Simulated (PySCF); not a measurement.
# UCCSD(T)/STO-3G run of BHBr (SMILES [BH]Br)

What is the energy change on altering one bond length of BHBr at UCCSD(T)/STO-3G? Input form: a Python script.

The results are computed with PySCF 2.14.0.

### Step 1. Starting point

BHBr: 3 atoms, total charge 0, spin state doublet. SMILES: `[BH]Br`. Geometry: relaxed at PBE0-D4/def2-TZVP.

Bond lengths: B1–Br2 1.868 Å, B1–H3 1.193 Å. Angles: Br2–B1–H3 123.6°.

### Step 2. The energy at UCCSD(T)/STO-3G

Input file calc.py:

```python
# [BH]Br
from pyscf import gto, cc

system = gto.Mole()
system.atom = [
    ('B', (-0.094500, -0.523000, -0.115700)),
    ('Br', (1.181000, 0.563200, 0.709800)),
    ('H', (-1.097400, -0.105000, -0.607300)),
]
system.verbose = 4
system.basis = 'sto-3g'
system.spin = 1
system.max_memory = 1860
system.build()

myscf = system.UHF()
myscf.conv_tol = 1e-10
myscf.kernel()
if not myscf.converged:
    myscf = myscf.newton().run(myscf.mo_coeff, myscf.mo_occ)

mycc = cc.CCSD(myscf, frozen=10)
mycc.kernel()
e_t = mycc.ccsd_t()
energy = mycc.e_tot + e_t
print('E = %.10f Eh' % energy)
```

Command:

```
OMP_NUM_THREADS=1 python calc.py
```

Log:

```text
PySCF version 2.14.0

[INPUT] num. atoms = 3
[INPUT] num. electrons = 41
[INPUT] charge = 0
[INPUT] spin (= nelec alpha-beta = 2S) = 1
[INPUT] symmetry False subgroup None
[INPUT] Mole.unit = angstrom
[INPUT] Symbol           X                Y                Z      unit          X                Y                Z       unit  Magmom
[INPUT]  1 B     -0.094500000000  -0.523000000000  -0.115700000000 AA   -0.178579118771  -0.988326763148  -0.218641312612 Bohr   0.0
[INPUT]  2 Br     1.181000000000   0.563200000000   0.709800000000 AA    2.231766553111   1.064293753355   1.341327603216 Bohr   0.0
[INPUT]  3 H     -1.097400000000  -0.105000000000  -0.607300000000 AA   -2.073785449098  -0.198421243079  -1.147630675448 Bohr   0.0

nuclear repulsion = 58.6237283812187
number of shells = 12
number of NR pGTOs = 72
number of NR cGTOs = 24
basis = sto-3g
ecp = {}

******** <class 'pyscf.scf.uhf.UHF'> ********
method = UHF
initial guess = minao
damping factor = 0
level_shift factor = 0
DIIS = <class 'pyscf.scf.diis.CDIIS'>
diis_start_cycle = 1
diis_space = 8
diis_damp = 0
SCF conv_tol = 1e-10
SCF conv_tol_grad = None
SCF max_cycles = 50
direct_scf = True
direct_scf_tol = 1e-13
number electrons alpha = 21  beta = 20
Set gradient conv threshold to 1e-05
init E= -2565.80233703563
[... the frontier-level lines of each cycle are left out ...]

cycle= 1 E= -2569.47374402342  delta_E= -3.67  |g|= 0.248  |ddm|= 1.49
cycle= 2 E= -2569.55140234962  delta_E= -0.0777  |g|= 0.0718  |ddm|= 0.681
cycle= 3 E= -2569.55910049085  delta_E= -0.0077  |g|= 0.032  |ddm|= 0.174
cycle= 4 E= -2569.5614557534  delta_E= -0.00236  |g|= 0.0108  |ddm|= 0.133
cycle= 5 E= -2569.5617387041  delta_E= -0.000283  |g|= 0.00396  |ddm|= 0.0447
cycle= 6 E= -2569.56177459876  delta_E= -3.59e-05  |g|= 0.000827  |ddm|= 0.0184
cycle= 7 E= -2569.56177599174  delta_E= -1.39e-06  |g|= 0.0002  |ddm|= 0.00299
cycle= 8 E= -2569.56177608165  delta_E= -8.99e-08  |g|= 3.14e-05  |ddm|= 0.000897
cycle= 9 E= -2569.56177608398  delta_E= -2.33e-09  |g|= 8.28e-06  |ddm|= 0.000127
cycle= 10 E= -2569.56177608419  delta_E= -2.1e-10  |g|= 2.16e-06  |ddm|= 3.92e-05
cycle= 11 E= -2569.5617760842  delta_E= -1e-11  |g|= 5.39e-07  |ddm|= 1.09e-05
Extra cycle  E= -2569.5617760842  delta_E= 9.09e-13  |g|= 2.97e-07  |ddm|= 1.37e-06
converged SCF energy = -2569.5617760842  <S^2> = 0.75357332  2S+1 = 2.0035701

******** <class 'pyscf.cc.uccsd.UCCSD'> ********
CC2 = 0
CCSD nocc = (np.int64(11), np.int64(10)), nmo = (14, 14)
frozen orbitals 10
max_cycle = 50
direct = 0
conv_tol = 1e-07
conv_tol_normt = 1e-06
diis_space = 6
diis_start_cycle = 0
diis_start_energy_diff = 1e+09
Init t2, MP2 energy = -0.033551890683237
Init E_corr(UCCSD) = -0.0335518906833659
cycle = 1  E_corr(UCCSD) = -0.0401516333164187  dE = -0.00659974263  norm(t1,t2) = 0.0588621
cycle = 2  E_corr(UCCSD) = -0.0436566726300467  dE = -0.00350503931  norm(t1,t2) = 0.0232778
cycle = 3  E_corr(UCCSD) = -0.0457567416741928  dE = -0.00210006904  norm(t1,t2) = 0.0139262
cycle = 4  E_corr(UCCSD) = -0.0461896805278422  dE = -0.000432938854  norm(t1,t2) = 0.00440141
cycle = 5  E_corr(UCCSD) = -0.0461280369376541  dE = 6.16435902e-05  norm(t1,t2) = 0.00232465
cycle = 6  E_corr(UCCSD) = -0.0461682559473658  dE = -4.02190097e-05  norm(t1,t2) = 0.000862026
cycle = 7  E_corr(UCCSD) = -0.0461623012731367  dE = 5.95467423e-06  norm(t1,t2) = 0.000247989
cycle = 8  E_corr(UCCSD) = -0.046167574181619  dE = -5.27290848e-06  norm(t1,t2) = 8.82041e-05
cycle = 9  E_corr(UCCSD) = -0.0461674786987502  dE = 9.54828688e-08  norm(t1,t2) = 3.66325e-05
cycle = 10  E_corr(UCCSD) = -0.0461680302438059  dE = -5.51545056e-07  norm(t1,t2) = 1.50745e-05
cycle = 11  E_corr(UCCSD) = -0.0461676452416978  dE = 3.85002108e-07  norm(t1,t2) = 4.49078e-06
cycle = 12  E_corr(UCCSD) = -0.0461675403956477  dE = 1.0484605e-07  norm(t1,t2) = 1.35799e-06
cycle = 13  E_corr(UCCSD) = -0.0461675357951108  dE = 4.60053697e-09  norm(t1,t2) = 6.58328e-07
UCCSD converged
E(UCCSD) = -2569.607943619997  E_corr = -0.04616753579511077
UCCSD(T) correction = -0.00174916581912569
E = -2569.6096927858 Eh
```

Run time: 1.5 s. Hardware: 1 thread of Arm Neoverse N1, shared host; peak memory 0.12 GiB.

### Step 3. The distorted shape at the same level

Input file run.py:

```python
from pyscf import gto, scf, cc

molecule = gto.M(
    atom='''
B   -0.732249  -1.066099  -0.528450
Br   1.181000   0.563200   0.709800
H   -1.735149  -0.648099  -1.020050
''',
    basis='sto-3g',
    max_memory=1860,
    spin=1,
    verbose=3,
)

mf = scf.UHF(molecule)
mf.conv_tol = 1e-10
mf.kernel()
if not mf.converged:
    mf = mf.newton().run(mf.mo_coeff, mf.mo_occ)

mycc = cc.CCSD(mf, frozen=10)
mycc.kernel()
e_t = mycc.ccsd_t()
etot = mycc.e_tot + e_t
print('E(%s) = %.9f' % ('CCSD(T)', etot))
```

Command:

```
OMP_NUM_THREADS=1 python run.py
```

Log:

```text
converged SCF energy = -2569.39594484941  <S^2> = 0.77713452  2S+1 = 2.0269529
E(UCCSD) = -2569.472444674208  E_corr = -0.07649982479413714
UCCSD(T) correction = -0.00281828697633859
E(CCSD(T)) = -2569.475262961
```

Wall time 1.4 s (1 thread of Arm Neoverse N1, shared host); peak memory 0.1 GiB.

### Step 4. Summary of results

At UCCSD(T)/STO-3G, 10 core orbitals frozen:

| quantity | value |
| --- | --- |
| first shape: total energy | -2569.60969 Eh |
| first shape: dipole moment (Hartree–Fock density) | 0.93 D |
| first shape: HOMO energy (Hartree–Fock orbitals) (highest over α and β) | -7.23 eV |
| first shape: LUMO energy (Hartree–Fock orbitals) (lowest over α and β) | 5.88 eV |
| first shape: correlation energy (10 core orbitals frozen) | -47.9 mEh |
| first shape: (T) correction | -1.75 mEh |
| first shape: ⟨S²⟩ of the reference determinant | 0.754 |
| first shape: T1 diagnostic | 0.013 |
| distorted shape: total energy | -2569.47526 Eh |
| distorted shape: dipole moment (Hartree–Fock density) | 4.42 D |
| distorted shape: HOMO energy (Hartree–Fock orbitals) (highest over α and β) | -6.62 eV |
| distorted shape: LUMO energy (Hartree–Fock orbitals) (lowest over α and β) | 3.32 eV |
| distorted shape: correlation energy (10 core orbitals frozen) | -79.3 mEh |
| distorted shape: (T) correction | -2.82 mEh |
| distorted shape: ⟨S²⟩ of the reference determinant | 0.777 |
| distorted shape: T1 diagnostic | 0.037 |
| energy change with the B1–Br2 bond stretched from 1.868 to 2.801 Å | 3.658 eV |

In words: With the B1–Br2 bond stretched from 1.868 to 2.801 Å the energy rises by 3.66 eV (84 kcal/mol). The first shape isn't relaxed at this level, so the change isn't measured from a minimum. The minimal basis adds a large error of its own. Mulliken charges (first shape) of the mean-field density run from -0.08 on Br2 to +0.14 on B1; they depend strongly on the basis. The triples (first shape) make up 3.7 % of the correlation energy. The triples (distorted shape) make up 3.6 % of the correlation energy.
